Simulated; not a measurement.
# SiMo3C2: a trial structure relaxed, part 4 of 4

Aim: relax a trial structure of SiMo3C2 and see where it ends.

DFT PBE, scalar-relativistic, plane waves, PAW.

## (6) Relaxation on the finer mesh

The end of the coarse run is made exact in the group found at a tolerance of 0.06 Å and reduced to its primitive cell.

input.yaml

```yaml
crystal:
  lattice:
    - [4.6833882239, 0.0, 0.0]
    - [-2.3416941119, 4.0559331777, 0.0]
    - [0.0, 0.0, 6.2999528487]
  atoms:
    - { symbol: Si, position: [0.0, 0.0, 0.0] }
    - { symbol: Mo, position: [0.3435075053, 0.0, 0.5] }
    - { symbol: Mo, position: [0.0, 0.3435075053, 0.5] }
    - { symbol: Mo, position: [0.6564924947, 0.6564924947, 0.5] }
    - { symbol: C, position: [0.0, 0.0, 0.7197661846] }
    - { symbol: C, position: [0.0, 0.0, 0.2802338154] }
basis:
  ecutwfc: 420
kpoints:
  mp_grid: { grid: [12, 12, 6] }
hamiltonian:
  xc: pbe
scf:
  occupations: { method: gaussian, width: 0.1 }
output:
  forces: true
  stress: true
  eigenvalues: true
  write_density: true
  write_potential: true
  elf: true
  volumetric_format: npy
relax:
  adjacent_minimum: "off"
  f_tol: 0.01
  max_steps: 80
  cell: { stress_tol: 0.05 }
```

Run with:

```console
$ dft run input.yaml --threads 1 --pin off --max-ram 2560MiB --backend cpu --events-out ev --progress --plain --runs-dir out
```

Log:

```text
Warning: RAYON_NUM_THREADS=1 ignored (pool sized by the plan → 1); use --threads N
Engine: dft, aarch64-unknown-linux-gnu
Pseudopotentials: kind: paw
Pseudopotential: Si, paw, valence charge 4, recommended cutoff 420 eV (normal), Si.paw
Pseudopotential: Mo, paw, valence charge 14, recommended cutoff 420 eV (normal), Mo.paw
Pseudopotential: C, paw, valence charge 4, recommended cutoff 420 eV (normal), C.paw
Functional definition: PBE
  parameter kappa = 0.804
  parameter beta = 0.06672455060314922
  exchange = pbe_x(kappa = kappa, mu = beta*pi^2/3)
  correlation = pbe_c(beta = beta)
Crystal: 6 atoms, lattice volume = 119.671 Å³
Basis set: ecut = 420 eV, 2355 PW (Γ), exchange–correlation on 64×64×90 points (8 copies of the dense FFT grid, shifted against one another)
Bands: 33, of which v1, the nominal top of the filled ones, is band 27 counted from 1 (26 counted from 0)
Symmetry: 12 space group operations
Space group: P-62m (ITA 189), of the structure as read, at distance tolerance 4.9e-5 Å
k-points: 76 of 864 (time reversal used)
Non-local potential: Si, projectors of the file, l = 0: 2, l = 1: 2, l = 2: 2
Non-local potential: Mo, projectors of the file, l = 0: 3, l = 1: 2, l = 2: 2, l = 3: 1
Non-local potential: C, projectors of the file, l = 0: 2, l = 1: 2, l = 2: 1
PAW form: soft (Blöchl's): semilocal exchange-correlation on the pseudo side does not see the compensation charge
PAW one-centre angular grid: Si, 110 points (default); XC on 64 Gauss nodes
PAW one-centre angular grid: Mo, 590 points (default); XC on 64 Gauss nodes
PAW one-centre angular grid: C, 110 points (default); XC on 64 Gauss nodes
Initial density: superposition of atomic densities (neutral atoms: chi_scale 0, normalization atom), corrected by the library's trained network
Initial wavefunctions: pseudopotential atomic-orbital guess
Functional: x = pbe(κ = 0.804, μ = 0.2195149727645171), c = pbe(β = 0.06672455060314922)
SCF iter   1: F=—  HF=-15998.311321 eV  |F-HF|=—  |Δ(HF+E_count)|=         —  Δρ=7.80e-3  dr2=8.51e-2  ethr=1.77e-3  ⟨swp⟩=5.6  Hψ=10059  notcnv=0
preconditioner: auto → LDOS  [metal: Δε(μ)=0.026 eV  Ē_g=5.403 eV  σ=0.100 eV  W_gap=0.14  n_scr=22 (ndim 8)  ℏωp=18.6 eV  f_vac=0.121  D(μ)=3.90/eV (n_scr^D=22)  β→1.0]
SCF iter   2: F=—  HF=-15998.318588 eV  |F-HF|=—  |Δ(HF+E_count)|=   7.27e-3  Δρ=4.41e-3  dr2=3.48e-2  ethr=1.58e-4  ⟨swp⟩=2.9  Hψ=5352  notcnv=0  defer=60
SCF iter   3: F=—  HF=-15998.310963 eV  |F-HF|=—  |Δ(HF+E_count)|=   7.63e-3  Δρ=1.39e-3  dr2=4.49e-3  ethr=6.44e-5  ⟨swp⟩=2.3  Hψ=4216  notcnv=0  defer=60
SCF iter   4: F=—  HF=-15998.310290 eV  |F-HF|=—  |Δ(HF+E_count)|=   6.73e-4  Δρ=4.17e-4  dr2=2.52e-4  ethr=8.32e-6  ⟨swp⟩=2.0  Hψ=3553  notcnv=0  defer=60
SCF iter   5: F=—  HF=-15998.310311 eV  |F-HF|=—  |Δ(HF+E_count)|=   2.11e-5  Δρ=8.76e-5  dr2=1.39e-5  ethr=4.67e-7  ⟨swp⟩=2.0  Hψ=3558  notcnv=0  defer=60
SCF iter   6: F=—  HF=-15998.310339 eV  |F-HF|=—  |Δ(HF+E_count)|=   2.81e-5  Δρ=3.50e-5  dr2=1.64e-6  ethr=2.57e-8  ⟨swp⟩=2.1  Hψ=3805  notcnv=0  defer=38
SCF iter   7: F=-15998.310339 eV  HF=-15998.310339 eV  |F-HF|=4.28e-8  |Δ(HF+E_count)|=   3.14e-7  Δρ=6.82e-6  dr2=3.75e-8  ethr=1.85e-10  ⟨swp⟩=11.1  Hψ=19145  notcnv=0
SCF 1 converged in 7 iterations: F = -15998.310339 eV  dr2 = 3.75e-8
relax step   1: F+E_penalty+E_count = -15998.31033915 eV  Δ(F+E_penalty+E_count) = +0.000e0 eV  max|allowed force component| = 9.621e-2 eV/Å  Δτ_max = 0.0000 Å  P = +0.051 GPa  Ω = 119.671 Å³  (7 SCF iters, dr2 threshold 1.00e-7 eV, accepted)
Crystal: 6 atoms, lattice volume = 119.682 Å³
Initial density: handed on by an earlier stage of this run
Initial wavefunctions: those handed on with the density
iter 1 solved again at ethr=2.42e-6 eV; its pass at ethr=3.10e-3 eV (dr2=1.31e-3 eV) is discarded
SCF iter   1: F=—  HF=-15998.312352 eV  |F-HF|=—  |Δ(HF+E_count)|=         —  Δρ=1.05e-3  dr2=1.08e-3  ethr=2.42e-6  ⟨swp⟩=3.0  Hψ=13162  notcnv=0
preconditioner: auto → LDOS  [metal: Δε(μ)=0.006 eV  Ē_g=5.388 eV  σ=0.100 eV  W_gap=0.03  n_scr=22 (ndim 8)  ℏωp=18.6 eV  f_vac=0.131  D(μ)=3.76/eV (n_scr^D=22)  β→1.0]
SCF iter   2: F=—  HF=-15998.312275 eV  |F-HF|=—  |Δ(HF+E_count)|=   7.63e-5  Δρ=4.97e-4  dr2=4.13e-4  ethr=2.00e-6  ⟨swp⟩=2.0  Hψ=3654  notcnv=0
SCF iter   3: F=—  HF=-15998.312219 eV  |F-HF|=—  |Δ(HF+E_count)|=   5.63e-5  Δρ=1.47e-4  dr2=3.82e-5  ethr=7.65e-7  ⟨swp⟩=2.0  Hψ=3626  notcnv=0
SCF iter   4: F=—  HF=-15998.312212 eV  |F-HF|=—  |Δ(HF+E_count)|=   7.10e-6  Δρ=3.01e-5  dr2=1.03e-6  ethr=7.08e-8  ⟨swp⟩=2.0  Hψ=3552  notcnv=0
SCF iter   5: F=-15998.312212 eV  HF=-15998.312212 eV  |F-HF|=3.45e-8  |Δ(HF+E_count)|=   1.46e-7  Δρ=9.45e-6  dr2=1.44e-7  ethr=1.07e-9  ⟨swp⟩=10.8  Hψ=19337  notcnv=0
SCF 2 converged in 5 iterations: F = -15998.312212 eV  dr2 = 1.44e-7
relax step   2: F+E_penalty+E_count = -15998.31221213 eV  Δ(F+E_penalty+E_count) = -1.873e-3 eV  max|allowed force component| = 3.295e-2 eV/Å  Δτ_max = 0.0073 Å  P = -0.210 GPa  Ω = 119.682 Å³  energy of the carried Pulay correction = -6.848e-6 eV  (5 SCF iters, dr2 threshold 5.79e-7 eV, accepted)
Crystal: 6 atoms, lattice volume = 119.528 Å³
Basis set: ecut = 420 eV, 2331 PW (Γ), exchange–correlation on 64×64×90 points (8 copies of the dense FFT grid, shifted against one another)
iter 1 solved again at ethr=2.04e-7 eV; its pass at ethr=3.10e-3 eV (dr2=1.10e-4 eV) is discarded
SCF iter   1: F=—  HF=-15998.312445 eV  |F-HF|=—  |Δ(HF+E_count)|=         —  Δρ=2.16e-4  dr2=1.06e-4  ethr=2.04e-7  ⟨swp⟩=2.1  Hψ=12268  notcnv=0
preconditioner: auto → LDOS  [metal: Δε(μ)=0.006 eV  Ē_g=5.398 eV  σ=0.100 eV  W_gap=0.03  n_scr=22 (ndim 8)  ℏωp=18.6 eV  f_vac=0.130  D(μ)=3.74/eV (n_scr^D=22)  β→1.0]
SCF iter   2: F=—  HF=-15998.312464 eV  |F-HF|=—  |Δ(HF+E_count)|=   1.91e-5  Δρ=2.44e-4  dr2=1.10e-4  ethr=1.97e-7  ⟨swp⟩=2.0  Hψ=3662  notcnv=0
SCF iter   3: F=—  HF=-15998.312441 eV  |F-HF|=—  |Δ(HF+E_count)|=   2.34e-5  Δρ=3.06e-5  dr2=1.78e-6  ethr=1.97e-7  ⟨swp⟩=2.0  Hψ=3603  notcnv=0
SCF iter   4: F=-15998.312440 eV  HF=-15998.312441 eV  |F-HF|=1.80e-8  |Δ(HF+E_count)|=   3.48e-7  Δρ=5.70e-6  dr2=4.20e-8  ethr=2.16e-10  ⟨swp⟩=7.7  Hψ=18284  notcnv=0
SCF 3 converged in 4 iterations: F = -15998.312440 eV  dr2 = 4.20e-8
relax step   3: F+E_penalty+E_count = -15998.31244049 eV  Δ(F+E_penalty+E_count) = -2.284e-4 eV  max|allowed force component| = 1.185e-2 eV/Å  Δτ_max = 0.0004 Å  P = -0.024 GPa  Ω = 119.528 Å³  energy of the carried Pulay correction = +9.154e-5 eV  (4 SCF iters, dr2 threshold 1.17e-7 eV, accepted)
Crystal: 6 atoms, lattice volume = 119.520 Å³
iter 1 solved again at ethr=1.50e-8 eV; its pass at ethr=3.10e-3 eV (dr2=8.08e-6 eV) is discarded
SCF iter   1: F=—  HF=-15998.312442 eV  |F-HF|=—  |Δ(HF+E_count)|=         —  Δρ=6.61e-5  dr2=8.07e-6  ethr=1.50e-8  ⟨swp⟩=2.0  Hψ=12280  notcnv=0
preconditioner: auto → LDOS  [metal: Δε(μ)=0.005 eV  Ē_g=5.397 eV  σ=0.100 eV  W_gap=0.03  n_scr=22 (ndim 8)  ℏωp=18.6 eV  f_vac=0.130  D(μ)=3.74/eV (n_scr^D=22)  β→1.0]
SCF iter   2: F=—  HF=-15998.312460 eV  |F-HF|=—  |Δ(HF+E_count)|=   1.86e-5  Δρ=6.77e-5  dr2=8.24e-6  ethr=1.49e-8  ⟨swp⟩=2.0  Hψ=3659  notcnv=0
SCF iter   3: F=—  HF=-15998.312459 eV  |F-HF|=—  |Δ(HF+E_count)|=   1.80e-6  Δρ=9.13e-6  dr2=1.60e-7  ethr=1.49e-8  ⟨swp⟩=2.0  Hψ=3574  notcnv=0
SCF iter   4: F=-15998.312459 eV  HF=-15998.312459 eV  |F-HF|=8.26e-10  |Δ(HF+E_count)|=   3.51e-8  Δρ=1.58e-6  dr2=2.40e-9  ethr=2.26e-11  ⟨swp⟩=6.9  Hψ=17149  notcnv=0
SCF 4 converged in 4 iterations: F = -15998.312459 eV  dr2 = 2.40e-9
relax step   4: F+E_penalty+E_count = -15998.31245861 eV  Δ(F+E_penalty+E_count) = -1.812e-5 eV  max|allowed force component| = 2.930e-3 eV/Å  Δτ_max = 0.0003 Å  P = -0.002 GPa  Ω = 119.520 Å³  energy of the carried Pulay correction = +9.689e-5 eV  (4 SCF iters, dr2 threshold 1.22e-8 eV, accepted)
Initial wavefunctions: pseudopotential atomic-orbital guess (no wavefunctions were taken with the density)
iter 1 solved again at ethr=4.01e-7 eV; its pass at ethr=3.10e-3 eV (dr2=2.16e-4 eV) is discarded
SCF iter   1: F=—  HF=-15998.312347 eV  |F-HF|=—  |Δ(HF+E_count)|=         —  Δρ=2.26e-5  dr2=2.73e-8  ethr=4.01e-7  ⟨swp⟩=3.8  Hψ=17442  notcnv=0
eigensolver tolerance schedule: the retry pair's looser diagonalisation over-reported the residual by 7928.45 of it (diagonalisation noise at an unbounded share of the residual, at the tolerance the schedule requests for it); recorded, not acted on — ethr = c·dr2/N_el stays at c = 1.0e-1
SCF iter   2: F=—  HF=-15998.312383 eV  |F-HF|=—  |Δ(HF+E_count)|=   3.64e-5  Δρ=2.51e-6  dr2=3.99e-9  ethr=5.05e-11  ⟨swp⟩=3.4  Hψ=6317  notcnv=0
SCF iter   3: F=—  HF=-15998.312383 eV  |F-HF|=—  |Δ(HF+E_count)|=   1.36e-9  Δρ=7.53e-7  dr2=6.46e-10  ethr=7.40e-12  ⟨swp⟩=2.0  Hψ=4310  notcnv=0
SCF iter   4: F=—  HF=-15998.312383 eV  |F-HF|=—  |Δ(HF+E_count)|=  7.08e-10  Δρ=2.20e-7  dr2=9.73e-11  ethr=1.20e-12  ⟨swp⟩=2.0  Hψ=4342  notcnv=0
SCF iter   5: F=-15998.312383 eV  HF=-15998.312383 eV  |F-HF|=3.64e-12  |Δ(HF+E_count)|=  3.64e-12  Δρ=7.57e-8  dr2=6.02e-12  ethr=1.00e-12  ⟨swp⟩=7.4  Hψ=12422  notcnv=0
SCF 5 converged in 5 iterations: F = -15998.312383 eV  dr2 = 6.02e-12
relax step   5: F+E_penalty+E_count = -15998.31238297 eV  Δ(F+E_penalty+E_count) = +7.564e-5 eV  max|allowed force component| = 2.921e-3 eV/Å  Δτ_max = 0.0000 Å  P = -0.002 GPa  Ω = 119.520 Å³  stress off target by 2.82e-2 GPa  SCF on the basis re-selected at this cell (its energy is not comparable with the rows above)  (5 SCF iters)
basis re-selected at this cell: Δ(F+E_penalty+E_count) = +7.564e-5 eV, ΔP = -0.000 GPa vs the last step (what re-selecting the basis moved, of the pressure what is left beyond the Pulay correction that the steps carried, after the strain that the cell walked since its last selection, with what the two solves' SCF thresholds leave and, on support functions, any second-order correction that the steps lacked; it is no measure of the basis error at this ecutwfc). This SCF's stress stands 2.82e-2 GPa from its target on what of the cell is left free (relax.cell.stress_tol is 5.00e-2 GPa) and its largest allowed force component is 2.92e-3 eV/Å (relax.f_tol is 1.00e-2 eV/Å): within both
SCF converged after 5 iterations
Free energy (F): -15998.312383 eV
Harris-Foulkes:  -15998.312383 eV  (|F-HF|=3.64e-12)
Internal energy: -15998.293695 eV  (E = F + TS)
E sigma→0 (E₀):  -15998.303039 eV
Entropy (-TS):   -0.018688 eV (-3.115 meV/atom)
Fermi energy:    9.358978 eV
--- Per-component energies (eV) ---
  E_band       = -616.008100
  E_kinetic    = 1537.737567
  E_local      = -6806.271436  (includes V_loc(G=0)·N_el)
  E_nonlocal   = 513.155739
  E_hartree    = 2716.738908
  E_xc         = -696.801690
  E_vxc        = -846.022841  (∫ρ·V_xc dr)
  E_paw        = -10315.189858  (= ΣΔE_a)
  E_vpaw       = -448.085081  (= ΣTr[D̂ρ^β])
  E_aug_tail   = 0.000133  (compensation charges beyond the density's cutoff)
  E_ewald      = -2947.663057
  E_smearing   = -0.018688  (= −TS)
  E_closure    = -0.000000  (closes the sum)
  Σ components = -15998.312383   (vs F -15998.312383, Δ=0.00e0)
--- Forces (eV/Å), atoms counted from 1 ---
  atom   1  Si    -0.00000000    -0.00000000     0.00000000
  atom   2  Mo    -0.00292062     0.00000000    -0.00000000
  atom   3  Mo     0.00146031    -0.00252933     0.00000000
  atom   4  Mo     0.00146031     0.00252933    -0.00000000
  atom   5  C      0.00000000    -0.00000000    -0.00098720
  atom   6  C      0.00000000     0.00000000     0.00098720
  max |Σ_I F_I| component: 6.49e-17 eV/Å
--- Stress (GPa, compression-positive) ---
        0.010676      -0.000000      -0.000000
       -0.000000       0.010676      -0.000000
       -0.000000      -0.000000      -0.028175
  P = ⅓ Tr σ = -0.0023 GPa (-0.023 kbar)
--- Band table (eV; the first three rows and the last of 76) ---
  k-point 0: bands = ["-51.6184", "-51.3262", "-51.3262", "-25.9985", "-25.9334", "-25.9334", "-25.9002", "-25.8064", "-25.5126", "-25.5126", "-24.8406", "-24.8406", "-3.2705", "-1.7832", "1.4945", "4.9111", "5.3235", "5.3235", "5.6897", "5.6897", "5.6918", "7.6961", "7.9251", "8.4249", "8.4249", "8.4280", "8.7520", "8.7520", "9.6278", "10.2756", "10.8688", "10.8688", "10.9525"]
  k-point 1: bands = ["-51.6184", "-51.3262", "-51.3262", "-25.9985", "-25.9334", "-25.9334", "-25.9002", "-25.8064", "-25.5126", "-25.5126", "-24.8406", "-24.8406", "-3.2165", "-1.9021", "1.7024", "4.5167", "5.2064", "5.2064", "5.8186", "5.8501", "5.8501", "7.6921", "8.0727", "8.4295", "8.4341", "8.4341", "8.7904", "8.7904", "9.7974", "10.1469", "10.4681", "10.4681", "11.1956"]
  k-point 2: bands = ["-51.6184", "-51.3262", "-51.3262", "-25.9985", "-25.9334", "-25.9334", "-25.9002", "-25.8065", "-25.5126", "-25.5126", "-24.8406", "-24.8406", "-3.0788", "-2.1561", "2.2395", "3.7663", "5.0708", "5.0708", "5.9315", "6.0775", "6.0775", "7.6843", "8.3638", "8.4325", "8.4524", "8.4524", "8.9259", "8.9259", "9.8388", "9.9102", "9.9102", "10.1951", "11.3966"]
  k-point 75: bands = ["-51.4400", "-51.4400", "-51.3954", "-26.0498", "-26.0172", "-26.0172", "-25.6149", "-25.6149", "-25.6057", "-25.1447", "-25.1447", "-25.0586", "-2.9668", "-2.0388", "2.8369", "3.2330", "4.6419", "4.6419", "5.1421", "5.1421", "6.6528", "6.6528", "7.6699", "7.6699", "7.9839", "9.6627", "9.6627", "10.0470", "10.0470", "10.1122", "11.0638", "11.1301", "11.8251"]
--- Relaxed structure (4 steps of the walk, 4 accepted, 1 SCFs on fresh bases) ---
  F+E_penalty+E_count = -15998.31238297 eV   max|allowed force component| = 2.921e-3 eV/Å   (the final SCF, on the basis selected at the relaxed cell)
  cell:  # Å, volume = 119.5196 Å³
    - [4.690105517242342, -2.890899236393293e-11, 2.329718022697252e-19]
    - [-2.345052758596135, 4.061750524375878, -1.1648590113361814e-19]
    - [3.133866549612056e-19, 1.3131482602584051e-33, 6.273980531658952]
  atoms:
    - { symbol: Si, position: [4.746440594591156e-20, 3.898309215035354e-20, -2.222917916625506e-20] }
    - { symbol: Mo, position: [0.34492480276807264, 1.4180375012431231e-19, 0.5] }
    - { symbol: Mo, position: [-2.77889849551214e-17, 0.3449248027680727, 0.5] }
    - { symbol: Mo, position: [0.6550751972319273, 0.6550751972319274, 0.5] }
    - { symbol: C, position: [7.114753319991816e-20, 3.898309215052218e-20, 0.718814697445109] }
    - { symbol: C, position: [2.37812786919051e-20, 3.8983092150185055e-20, 0.2811853025548911] }
```

Run time: 2.1 min. Hardware: 1 thread of Arm Neoverse V2, shared host; peak memory 0.51 GiB.

Step by step:

| step | energy from step 1 (eV/cell) | largest force component (eV/Å) | pressure (GPa) | volume (Å³) |
| --- | --- | --- | --- | --- |
| 1 | 0.0000 | 0.0962 | 0.05 | 119.67 |
| 2 | -0.0019 | 0.0330 | -0.21 | 119.68 |
| 3 | -0.0021 | 0.0119 | -0.02 | 119.53 |
| 4 | -0.0021 | 0.0029 | 0.00 | 119.52 |
| 5 | -0.0020 | 0.0029 | 0.00 | 119.52 |

Step 1 is the start. Step 5 repeats the geometry before it on a plane-wave basis chosen anew for that cell, so its energy need not be comparable with the rows above.

|  | before | after | change |
| --- | --- | --- | --- |
| a (Å) | 4.683 | 4.690 | +0.1 % |
| b (Å) | 4.683 | 4.690 | +0.1 % |
| c (Å) | 6.300 | 6.274 | -0.4 % |
| volume (Å³/atom) | 19.95 | 19.92 | -0.1 % |
| shortest distance (Å) | 1.765 | 1.764 | -0.1 % |
| space group (0.01 Å) | P-62m | P-62m | same |

Forces and stress were held to the start's 12 operations: a distortion of lower symmetry was not tested.

Density in a lattice plane of the grid's cell (edges 4.69 and 6.27 Å, at 0.000 of the third edge), which holds Si and Mo and C.

Ten even steps from ' ' (0.01 e/Å³) to '@' (6.43 e/Å³):
```
                                    
                                    
....                              ..
::::..                          ..::
::::..                          ..::
::::::..                        ..::
::::....  ......                ..::
........::==++==::..              ..
      ..==%%@@@@**::                
      ::**@@@@@@%%--..              
      ..==%%@@@@**::                
........::==++==::..              ..
::::....  ......                ..::
::::::..                        ..::
::::..                          ..::
::::..                          ..::
....                              ..
                                    
                                    
                                    
```
Columns run along the first of these edges and rows up along the second, over one cell in 18 and 20 even steps from the bottom left corner. Atoms in the plane (fractional): Si at (0.00, 1.00), Mo at (0.34, 0.50), C at (0.00, 0.72), C at (0.00, 0.28).

ELF in the same plane.

Ten even steps from ' ' (0.02) to '@' (0.87):
```
====++####**--..        ::++**##++==
%%%%%%%%##++::..        ..--**%%%%%%
@@@@@@%%**==::..        ..::++%%@@@@
%%%%%%%%**==::..        ..::++##%%%%
  --##%%##==::..      ....--**%%##--
  --%%@@**--....      ..::--**%%##--
**##%%##==--==--::....::::--++##%%##
%%##++--==##%%%%**--..::------++**##
==--::--####**##%%**----====--::--==
::....++%%**::==####----++==--::::::
==--::--####**##%%**----====--::--==
%%##++--==##%%%%**--..::------++**##
**##%%##==--==--::....::::--++##%%##
  --%%@@**--....      ..::--**%%##--
  --##%%##==::..      ....--**%%##--
%%%%%%%%**==::..        ..::++##%%%%
@@@@@@%%**==::..        ..::++%%@@@@
%%%%%%%%##++::..        ..--**%%%%%%
====++####**--..        ::++**##++==
##====**##**==..        --++****--==
```
Columns run along the first of these edges and rows up along the second, over one cell in 18 and 20 even steps from the bottom left corner. Atoms in the plane (fractional): Si at (0.00, 1.00), Mo at (0.34, 0.50), C at (0.00, 0.72), C at (0.00, 0.28).

Both are smooth fields of the valence electrons: close to the nuclei they are not physical.

Outside the cores ELF peaks at 0.87 on the C–Si line, 0.8 Å from C; 0.82 on the C–Mo line, 0.7 Å from C; 0.58 between the atoms, 1.8 Å from Mo.

## (7) What came out

This closing draws on all 4 parts. Changes of volume or cell count from the first structure of part 1.

| quantity | value |
| --- | --- |
| symmetry at the end (tolerance 0.05 Å) | space group P-62m (No. 189) |
| conventional cell | a = 4.690 Å, b = 4.690 Å, c = 6.274 Å, α = 90.00°, β = 90.00°, γ = 120.00° |
| volume | 19.92 Å³/atom |
| energy over the elements | +1.24 eV/atom |
| gap on the mesh | none (metal) |

The space group P-62m (No. 189) is kept, and the volume per atom grows by 35.3 % from the first guess. With a positive formation energy it can't be a ground state. No finished test with a distortion of lower symmetry is shown, so the end may be a saddle point. Where forces pass 15 eV/Å atoms stand far too close, the PAW spheres overlap strongly and those numbers are rough. Other magnetic orders were not searched.
